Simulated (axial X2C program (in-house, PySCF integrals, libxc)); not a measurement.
# BaCu⁺: bond curves with and without spin–orbit coupling

Aim: find the lowest determinant of BaCu⁺, scan the bond at several levels and fit the constants, once spin-free and once with spin–orbit coupling.

Program: an in-house X2C program for linear molecules on PySCF integrals. Level of theory: all-electron X2C, Ba dyall-v3z, Cu dyall-v3z. These are calculated values, not measurements.

## Step 1: Input

File task.json:

```json
{"zs": [56, 29], "q": 1, "bas": ["dyall-v3z", "dyall-v3z"], "levels": ["PBE0", "HF", "B3LYP", "LDA"], "cc": false, "r0": 3.08, "npts": 10, "nst": 2, "ntry": 6}
```

Keys: zs atomic numbers; q charge; bas basis sets; levels methods (HF also brings MP2); cc coupled cluster on or off; r0 starting distance in Å; npts points asked for on the curve; nst determinants followed; ntry starts of the search.

Command:

```
$ python so2c.py task.json out
```

Spin-free means the one-electron spin-free X2C Hamiltonian; two-component (2c) means X2C with spin–orbit coupling and atomic mean-field two-electron Coulomb and Gaunt terms. Basis: Ba dyall-v3z contracted to [14s14p9d3f], Cu dyall-v3z contracted to [9s9p6d3f2g]; Gaussian nuclei, density fitting. Masses: Ba 137.905 u, Cu 62.930 u.

Notation: σ, π±, δ± give the projection m of an orbital's angular momentum (0, ±1, ±2), α and β its spin, Λ and M_S the sums; ω is the projection of a spinor's total angular momentum and Ω the sum. Logs are in hartree.

The results follow Hamiltonian by Hamiltonian and level by level.

## Step 2: Which state to follow

PBE0 moves the distance from 3.080 Å to 2.810 Å and compares determinants there.

Spin-free determinants:

| ΔE (eV) | state | open shells |
| --- | --- | --- |
| 0.00 | M_S = 0, Λ = 0 | closed shell |
| 1.83 | M_S = 1, Λ = 1 | beyond closed shells: σα, π+α |
| 1.94 | M_S = 1, Λ = 0 | beyond closed shells: 2 × σα |
| 2.19 | M_S = 0, Λ = 1 | beyond closed shells: σα, π+β |
| 2.55 | M_S = 1, Λ = 2 | beyond closed shells: σα, δ+α |
| 2.57 | M_S = 0, Λ = 2 | beyond closed shells: σα, δ+β |

Two-component determinants:

| ΔE (eV) | state | open shells |
| --- | --- | --- |
| 0.00 | Ω = 0 | closed shell |
| 1.85 | Ω = 2 | excess of +ω over −ω: ω = 1/2, ω = 3/2 |
| 1.94 | Ω = 1 | excess of +ω over −ω: 2 × ω = 1/2 |
| 2.21 | Ω = 1 | excess of +ω over −ω: ω = -1/2, ω = 3/2 |
| 2.59 | Ω = 3 | excess of +ω over −ω: ω = 1/2, ω = 5/2 |
| 2.61 | Ω = 2 | excess of +ω over −ω: ω = -1/2, ω = 5/2 |
| 3.44 | Ω = 2 | excess of +ω over −ω: ω = -1/2, ω = 5/2 |

## Step 3: PBE0, spin-free

State followed: M_S = 0, Λ = 0 (closed shell). The scan is laid around 2.810 Å, a first estimate of the minimum, and this SCF restarts from the orbitals of the search.

Output at 2.810 Å:

```text
spin-free X2C-1e  PBE0
basis functions 227  fitting functions 1189  grid points 5804
iter        total energy     max residual
   1      -9788.897236623     2.70e-05
   2      -9788.897236595     7.56e-05
   3      -9788.897236626     5.90e-06
   4      -9788.897236627     2.19e-06
converged
one-electron -14006.24793922  Coulomb 4178.95268058  exact exchange -65.80012024  xc functional -201.63238818  nuclear repulsion 305.83053044
```

Along the bond, energies from the lowest point:

| R (Å) | E (eV) | μ (D) | HOMO (eV) | LUMO (eV) | iterations |
| --- | --- | --- | --- | --- | --- |
| 2.445 | 0.3627 | -5.82 | -9.46 | -5.80 | 12 |
| 2.557 | 0.1544 | -6.07 | -9.37 | -5.83 | 12 |
| 2.641 | 0.0624 | -6.27 | -9.29 | -5.86 | 11 |
| 2.726 | 0.0138 | -6.47 | -9.21 | -5.89 | 10 |
| 2.810 | 0.0000 | -6.66 | -9.13 | -5.92 | 4 |
| 2.908 | 0.0187 | -6.87 | -9.03 | -5.96 | 11 |
| 3.007 | 0.0665 | -7.06 | -8.93 | -5.99 | 11 |
| 3.133 | 0.1590 | -7.27 | -8.81 | -6.04 | 11 |
| 3.288 | 0.3039 | -7.46 | -8.68 | -6.10 | 11 |
| 3.513 | 0.5475 | -7.61 | -8.52 | -6.17 | 12 |

Dipoles are positive if Cu is the positive end and refer to the centre of mass.

Outer orbitals at the reference distance:

| symmetry | occupied | ε (eV) | atomic character |
| --- | --- | --- | --- |
| π+α | yes | -25.12 | 100% Ba p |
| π-α | yes | -25.12 | 100% Ba p |
| σα | yes | -24.91 | 96% Ba p |
| σα | yes | -11.04 | 95% Cu d, 3% Ba d |
| π-α | yes | -10.93 | 97% Cu d, 2% Ba d |
| π+α | yes | -10.93 | 97% Cu d, 2% Ba d |
| δ+α | yes | -10.79 | 100% Cu d |
| δ-α | yes | -10.79 | 100% Cu d |
| σα | yes | -9.13 | 51% Cu s, 23% Ba s, 15% Ba d |
| σα | no | -5.92 | 51% Ba s, 26% Ba d, 11% Ba p |
| π-α | no | -5.52 | 83% Ba d, 13% Cu p, 4% Cu d |
| π+α | no | -5.52 | 83% Ba d, 13% Cu p, 4% Cu d |
| δ+α | no | -5.42 | 99% Ba d |

PBE0 fields in the half plane through the axis: z from -2.4 to 5.1 Å across, distance from the axis 0.15 to 2.25 Å upwards; Ba lies at z = 0 and Cu at z = 2.810 Å; the ELF is damped to zero where the density is low.

log10 density (e/bohr³). Ten even steps from '0' (-4.55 ) to '9' (1.83 ):
```
00011111111222222222111000
01111222222222333322221100
11122333333333333333322110
12223344444333344443332211
12234455555444444444433211
22334556665544455555433221
22345567776554556776543221
23345568986555567887543321
```

ELF. Ten even steps from '0' (0.00 ) to '9' (0.83 ):
```
00000000000014654321100000
00000000000015775432110000
00000013310015775432211000
01111357873014764322111000
12224789998314642221111100
23357996568624522332111100
34569944744744325884111100
44579838883754338257211100
```

Re = 2.806 Å, ωe = 157.6 cm⁻¹, ωexe = 0.291 cm⁻¹, Be = 0.04954 cm⁻¹, De = 1.99 eV, μ = -6.65 D.

## Step 4: HF, spin-free

Output at 2.810 Å:

```text
spin-free X2C-1e  HF
basis functions 227  fitting functions 1189  grid points 5804
iter        total energy     max residual
   1      -9784.665209152     4.86e-01
   2      -9784.704795037     3.41e-02
   3      -9784.697254858     5.47e-02
   4      -9784.715237165     2.34e-03
   5      -9784.715739746     1.71e-03
   6      -9784.715945723     8.84e-04
   7      -9784.716033909     2.78e-04
   8      -9784.716053136     1.09e-04
   9      -9784.716056114     4.46e-05
  10      -9784.716056450     1.48e-05
  11      -9784.716056488     5.37e-06
  12      -9784.716056490     1.18e-06
  13      -9784.716056490     5.48e-07
converged
one-electron -14006.19883902  Coulomb 4179.08637116  exact exchange -263.43411907  xc functional 0.00000000  nuclear repulsion 305.83053044
```

No constants are quoted: too few points lie around the minimum for a second fit to confirm the first.

## Step 5: B3LYP, spin-free

Output at 2.810 Å:

```text
spin-free X2C-1e  B3LYP
basis functions 227  fitting functions 1189  grid points 5804
iter        total energy     max residual
   1      -9789.651022638     7.31e-02
   2      -9789.652389198     1.11e-02
   3      -9789.646153305     3.42e-02
   4      -9789.652972631     2.72e-03
   5      -9789.653007362     1.16e-03
   6      -9789.653024636     1.84e-04
   7      -9789.653024948     3.25e-05
   8      -9789.653024980     9.26e-06
   9      -9789.653024983     1.34e-06
  10      -9789.653024983     4.48e-07
converged
one-electron -14005.80884682  Coulomb 4178.48910819  exact exchange -52.63205223  xc functional -215.53176456  nuclear repulsion 305.83053044
```

Re = 2.815 Å, ωe = 158.2 cm⁻¹, ωexe = 0.311 cm⁻¹, Be = 0.04925 cm⁻¹, De = 1.96 eV, μ = -6.76 D.

## Step 6: LDA, spin-free

Output at 2.810 Å:

```text
spin-free X2C-1e  LDA
basis functions 227  fitting functions 1189  grid points 5804
iter        total energy     max residual
   1      -9779.640688382     9.22e-01
   2      -9779.521515025     1.26e-01
   3      -9778.652437132     3.57e-01
   4      -9779.573278032     9.15e-02
   5      -9779.592268916     7.71e-02
   6      -9779.658506077     2.29e-02
   7      -9779.661877799     2.00e-03
   8      -9779.661926854     7.22e-04
   9      -9779.661941176     2.35e-04
  10      -9779.661942116     5.78e-05
  11      -9779.661942189     4.14e-06
  12      -9779.661942189     2.82e-06
converged
one-electron -14004.52818781  Coulomb 4177.05160732  exact exchange 0.00000000  xc functional -258.01589213  nuclear repulsion 305.83053044
```

Re = 2.662 Å, ωe = 182.9 cm⁻¹, ωexe = 0.299 cm⁻¹, Be = 0.05505 cm⁻¹, De = 2.82 eV, μ = -6.31 D.

## Step 7: Correlated methods, spin-free

Correlated methods: 20 electrons correlated (frozen shells, counted by type: Ba 4 s, 3 p, 2 d; Cu 3 s, 2 p), 314 virtual spinors in MP2.

MP2: Re = 2.752 Å, ωe = 161.1 cm⁻¹, Be = 0.05151 cm⁻¹, De = 1.85 eV.

## Step 8: A higher determinant, spin-free

State: M_S = 1, Λ = 1 (beyond closed shells: σα, π+α).

Output at the reference distance:

```text
spin-free X2C-1e  PBE0
basis functions 227  fitting functions 1189  grid points 5804
iter        total energy     max residual
   1      -9788.829997725     1.39e-05
   2      -9788.829997729     1.74e-05
   3      -9788.829997732     1.09e-05
   4      -9788.829997733     2.92e-06
converged
one-electron -14007.12513598  Coulomb 4179.96042273  exact exchange -65.82625199  xc functional -201.66956294  nuclear repulsion 305.83053044
```

| R (Å) | E above the lowest PBE0 point (eV) |
| --- | --- |
| 2.445 | 2.182 |
| 2.557 | 2.010 |
| 2.641 | 1.924 |
| 2.726 | 1.865 |
| 2.810 | 1.830 |
| 2.908 | 1.810 |
| 3.007 | 1.810 |
| 3.133 | 1.829 |
| 3.288 | 1.873 |

Re = 2.961 Å, ωe = 101.9 cm⁻¹, ωexe = 0.383 cm⁻¹, Be = 0.04451 cm⁻¹, μ = -4.15 D. Te = 1.81 eV.

## Step 9: The spin-free curves together

Energy (eV) of the followed determinant, spin-free, from each level's lowest point:

| R (Å) | PBE0 | HF | MP2 | B3LYP | LDA |
| --- | --- | --- | --- | --- | --- |
| 2.445 | 0.363 | 1.148 | 0.257 | 0.387 | 0.154 |
| 2.557 | 0.154 | 0.762 | 0.092 | 0.168 | 0.031 |
| 2.641 | 0.062 | 0.540 | 0.026 | 0.070 | 0.000 |
| 2.726 | 0.014 | 0.367 | 0.000 | 0.017 | 0.009 |
| 2.810 | 0.000 | 0.234 | 0.005 | 0.000 | 0.050 |
| 2.908 | 0.019 | 0.123 | 0.043 | 0.016 | 0.128 |
| 3.007 | 0.066 | 0.050 | 0.107 | 0.062 | 0.231 |
| 3.133 | 0.159 | 0.003 | 0.217 | 0.152 | 0.388 |
| 3.288 | 0.304 | 0.000 | 0.382 | 0.294 | 0.604 |
| 3.513 | 0.547 | 0.070 | 0.653 | 0.533 | 0.932 |

## Step 10: PBE0, 2c

State followed: Ω = 0 (closed shell). The scan is laid around 2.810 Å, a first estimate of the minimum, and this SCF restarts from the orbitals of the search.

Output at 2.810 Å:

```text
two-component X2C + atomic mean field  PBE0
basis functions 227  fitting functions 1189  grid points 5804
iter        total energy     max residual
   1      -9785.099011788     2.20e-06
   2      -9785.099011788     2.84e-06
converged
one-electron -13994.68635579  Coulomb 4176.82271114  exact exchange -65.76449780  xc functional -201.53120265  nuclear repulsion 305.83053044  atomic mean-field constant -5.77019712
```

Along the bond, energies from the lowest point:

| R (Å) | E (eV) | μ (D) | HOMO (eV) | LUMO (eV) | iterations |
| --- | --- | --- | --- | --- | --- |
| 2.445 | 0.3617 | -5.81 | -9.46 | -5.81 | 12 |
| 2.557 | 0.1536 | -6.06 | -9.37 | -5.84 | 12 |
| 2.641 | 0.0619 | -6.26 | -9.29 | -5.86 | 11 |
| 2.726 | 0.0136 | -6.46 | -9.21 | -5.89 | 10 |
| 2.810 | 0.0000 | -6.65 | -9.13 | -5.92 | 2 |
| 2.908 | 0.0190 | -6.86 | -9.03 | -5.96 | 11 |
| 3.007 | 0.0670 | -7.05 | -8.93 | -6.00 | 11 |
| 3.133 | 0.1598 | -7.26 | -8.82 | -6.04 | 11 |
| 3.288 | 0.3049 | -7.45 | -8.69 | -6.10 | 11 |
| 3.513 | 0.5489 | -7.60 | -8.52 | -6.17 | 12 |

Dipoles are positive if Cu is the positive end and refer to the centre of mass.

Outer spinors at the reference distance:

```json
{"ω": "1/2", "occupied": "yes", "ε (eV)": "-26.44", "atomic character": "99% Ba p", "λ mixture": "71% π, 29% σ"}
{"ω": "3/2", "occupied": "yes", "ε (eV)": "-24.44", "atomic character": "100% Ba p", "λ mixture": "100% π"}
{"ω": "1/2", "occupied": "yes", "ε (eV)": "-24.30", "atomic character": "96% Ba p", "λ mixture": "71% σ, 29% π"}
{"ω": "1/2", "occupied": "yes", "ε (eV)": "-11.15", "atomic character": "96% Cu d, 2% Ba d", "λ mixture": "60% σ, 40% π"}
{"ω": "3/2", "occupied": "yes", "ε (eV)": "-11.01", "atomic character": "99% Cu d", "λ mixture": "56% δ, 44% π"}
{"ω": "1/2", "occupied": "yes", "ε (eV)": "-10.89", "atomic character": "96% Cu d, 3% Ba d", "λ mixture": "60% π, 40% σ"}
{"ω": "3/2", "occupied": "yes", "ε (eV)": "-10.79", "atomic character": "98% Cu d", "λ mixture": "56% π, 44% δ"}
{"ω": "5/2", "occupied": "yes", "ε (eV)": "-10.70", "atomic character": "100% Cu d", "λ mixture": "100% δ"}
{"ω": "1/2", "occupied": "yes", "ε (eV)": "-9.13", "atomic character": "51% Cu s, 23% Ba s, 16% Ba d", "λ mixture": "100% σ"}
{"ω": "1/2", "occupied": "no", "ε (eV)": "-5.92", "atomic character": "51% Ba s, 26% Ba d, 11% Ba p", "λ mixture": "100% σ"}
{"ω": "1/2", "occupied": "no", "ε (eV)": "-5.55", "atomic character": "83% Ba d, 13% Cu p, 4% Cu d", "λ mixture": "99% π, 1% σ"}
{"ω": "3/2", "occupied": "no", "ε (eV)": "-5.53", "atomic character": "89% Ba d, 8% Cu p, 2% Cu d", "λ mixture": "62% π, 38% δ"}
{"ω": "3/2", "occupied": "no", "ε (eV)": "-5.44", "atomic character": "93% Ba d, 5% Cu p", "λ mixture": "62% δ, 38% π"}
```

PBE0 fields in the half plane through the axis: z from -2.4 to 5.1 Å across, distance from the axis 0.15 to 2.25 Å upwards; Ba lies at z = 0 and Cu at z = 2.810 Å; the ELF is damped to zero where the density is low.

log10 density (e/bohr³). Ten even steps from '0' (-4.55 ) to '9' (1.83 ):
```
00011111111222222222111000
01111222222222333322221100
11122333333333333333322110
12223344444333344443332211
12234455555444444444433211
22334556665544455555433221
22345567776554556776543221
23345568986555567887543321
```

ELF. Ten even steps from '0' (0.00 ) to '9' (0.83 ):
```
00000000000014654321100000
00000000000015775432110000
00000013310015775432211000
01111357873014764322111000
12224789998314642221111100
23357996568624522332111100
34579944744744325884111100
45679838883754338257211100
```

Re = 2.806 Å, ωe = 157.7 cm⁻¹, ωexe = 0.291 cm⁻¹, Be = 0.04956 cm⁻¹, De = 2.00 eV, μ = -6.64 D.

## Step 11: HF, 2c

The SCF at the reference distance of 2.810 Å:

```text
two-component X2C + atomic mean field  HF
basis functions 227  fitting functions 1189  grid points 5804
iter        total energy     max residual
   1      -9780.861302546     4.84e-01
   2      -9780.900931041     3.43e-02
   3      -9780.893418549     5.46e-02
   4      -9780.911377739     2.37e-03
   5      -9780.911882314     1.73e-03
   6      -9780.912089147     8.91e-04
   7      -9780.912178137     2.79e-04
   8      -9780.912197635     1.09e-04
   9      -9780.912200666     4.48e-05
  10      -9780.912201011     1.49e-05
  11      -9780.912201051     5.40e-06
  12      -9780.912201054     1.21e-06
  13      -9780.912201054     7.43e-07
converged
one-electron -13994.63837665  Coulomb 4176.95756642  exact exchange -263.29172414  xc functional 0.00000000  nuclear repulsion 305.83053044  atomic mean-field constant -5.77019712
```

No constants are quoted: too few points lie around the minimum for a second fit to confirm the first.

## Step 12: B3LYP, 2c

The SCF at the reference distance of 2.810 Å:

```text
two-component X2C + atomic mean field  B3LYP
basis functions 227  fitting functions 1189  grid points 5804
iter        total energy     max residual
   1      -9785.853804908     7.31e-02
   2      -9785.855173102     1.12e-02
   3      -9785.848926740     3.43e-02
   4      -9785.855757496     2.72e-03
   5      -9785.855792052     1.16e-03
   6      -9785.855809485     1.86e-04
   7      -9785.855809801     3.25e-05
   8      -9785.855809834     9.28e-06
   9      -9785.855809836     1.33e-06
  10      -9785.855809837     4.56e-07
converged
one-electron -13994.24579947  Coulomb 4176.35763982  exact exchange -52.60354293  xc functional -215.42444057  nuclear repulsion 305.83053044  atomic mean-field constant -5.77019712
```

Re = 2.814 Å, ωe = 158.3 cm⁻¹, ωexe = 0.311 cm⁻¹, Be = 0.04927 cm⁻¹, De = 1.96 eV, μ = -6.75 D.

## Step 13: LDA, 2c

The SCF at the reference distance of 2.810 Å:

```text
two-component X2C + atomic mean field  LDA
basis functions 227  fitting functions 1189  grid points 5804
iter        total energy     max residual
   1      -9775.850887250     9.22e-01
   2      -9775.729251047     1.27e-01
   3      -9774.853777890     3.59e-01
   4      -9775.781661068     9.25e-02
   5      -9775.798899551     8.01e-02
   6      -9775.868229682     2.41e-02
   7      -9775.872085674     2.07e-03
   8      -9775.872139606     7.76e-04
   9      -9775.872154920     2.46e-04
  10      -9775.872155925     6.07e-05
  11      -9775.872156006     4.79e-06
  12      -9775.872156006     3.26e-06
converged
one-electron -13992.96355768  Coulomb 4174.91848046  exact exchange 0.00000000  xc functional -257.88741211  nuclear repulsion 305.83053044  atomic mean-field constant -5.77019712
```

Re = 2.662 Å, ωe = 183.0 cm⁻¹, ωexe = 0.299 cm⁻¹, Be = 0.05507 cm⁻¹, De = 2.83 eV, μ = -6.29 D.

## Step 14: MP2, 2c

Correlated methods: 20 electrons correlated (frozen shells, counted by type: Ba 4 s, 3 p, 2 d; Cu 3 s, 2 p), 316 virtual spinors in MP2.

MP2: Re = 2.752 Å, ωe = 161.1 cm⁻¹, Be = 0.05152 cm⁻¹, De = 1.85 eV.

## Step 15: A higher determinant, 2c

State: Ω = 2 (excess of +ω over −ω: ω = 1/2, ω = 3/2).

Output at the reference distance:

```text
two-component X2C + atomic mean field  PBE0
basis functions 227  fitting functions 1189  grid points 5804
iter        total energy     max residual
   1      -9785.031020506     3.74e-06
   2      -9785.031020507     2.32e-06
converged
one-electron -13995.54726245  Coulomb 4177.81472325  exact exchange -65.79064806  xc functional -201.56816657  nuclear repulsion 305.83053044  atomic mean-field constant -5.77019712
```

| R (Å) | E above the lowest PBE0 point (eV) |
| --- | --- |
| 2.445 | 2.208 |
| 2.557 | 2.034 |
| 2.641 | 1.946 |
| 2.726 | 1.887 |
| 2.810 | 1.850 |
| 2.908 | 1.830 |
| 3.007 | 1.828 |
| 3.133 | 1.846 |
| 3.288 | 1.889 |

Re = 2.966 Å, ωe = 101.4 cm⁻¹, ωexe = 0.381 cm⁻¹, Be = 0.04434 cm⁻¹, μ = -4.09 D. Te = 1.83 eV.

## Step 16: The 2c curves together

Energy (eV) of the followed determinant, 2c, from each level's lowest point:

| R (Å) | PBE0 | HF | MP2 | B3LYP | LDA |
| --- | --- | --- | --- | --- | --- |
| 2.445 | 0.362 | 1.148 | 0.257 | 0.386 | 0.154 |
| 2.557 | 0.154 | 0.761 | 0.092 | 0.167 | 0.031 |
| 2.641 | 0.062 | 0.540 | 0.026 | 0.069 | 0.000 |
| 2.726 | 0.014 | 0.366 | 0.000 | 0.017 | 0.009 |
| 2.810 | 0.000 | 0.234 | 0.005 | 0.000 | 0.050 |
| 2.908 | 0.019 | 0.122 | 0.043 | 0.016 | 0.129 |
| 3.007 | 0.067 | 0.050 | 0.107 | 0.062 | 0.232 |
| 3.133 | 0.160 | 0.003 | 0.218 | 0.153 | 0.390 |
| 3.288 | 0.305 | 0.000 | 0.383 | 0.296 | 0.605 |
| 3.513 | 0.549 | 0.071 | 0.653 | 0.534 | 0.934 |

Time for the job: 3.5 min (1 thread, shared host).

## Step 17: Constants

Lowest determinant that the search found at its distance (another Ω component may lie lower), spin-free: M_S = 0, Λ = 0 (closed shell).

Lowest determinant that the search found at its distance (another Ω component may lie lower), 2c: Ω = 0 (closed shell).

| Hamiltonian | level | Re (Å) | ωe (cm⁻¹) | De (eV) | μ (D) |
| --- | --- | --- | --- | --- | --- |
| spin-free | PBE0 | 2.806 | 157.6 | 1.99 | -6.65 |
| spin-free | MP2 | 2.752 | 161.1 | 1.85 | n/a |
| spin-free | B3LYP | 2.815 | 158.2 | 1.96 | -6.76 |
| spin-free | LDA | 2.662 | 182.9 | 2.82 | -6.31 |
| 2c | PBE0 | 2.806 | 157.7 | 2.00 | -6.64 |
| 2c | MP2 | 2.752 | 161.1 | 1.85 | n/a |
| 2c | B3LYP | 2.814 | 158.3 | 1.96 | -6.75 |
| 2c | LDA | 2.662 | 183.0 | 2.83 | -6.29 |

Dipoles are positive if Cu is the positive end and refer to the centre of mass. No constants: spin-free HF (too few points lie around the minimum for a second fit to confirm the first); 2c HF (too few points lie around the minimum for a second fit to confirm the first).

Time per point (s) on 1 thread, shared host (2c runs); the times are rough: PBE0 1.1, MP2 1.5, B3LYP 1.2, LDA 0.5.

**Reading.** At MP2, going from spin-free to two-component changes Re by 0 mÅ, ωe by 0.0 %; the spin-free picture holds up (part of it comes from the scalar share of the two-electron terms). It costs about 1.5 times the time. De moves by 0.00 eV; both De rest on single-determinant atoms, which can miss part of an open shell's spin–orbit lowering.

De refers to Ba+ + Cu, the ground-state fragments, which need not be this curve's own limit. The state is a single determinant with fixed occupations, the lowest that a limited PBE0 search found. Closed shells are restricted here (equal orbitals for both partners), which fails at long range if the bond breaks into open shells. De is counted from the lowest determinant-based energies of the atoms at the same level, without counterpoise correction.

Time and hardware: 13 timed runs behind this (inputs of 2 atoms) needed 4.5 to 66 s of wall time each (median 9.6 s), on one thread (processor not recorded).
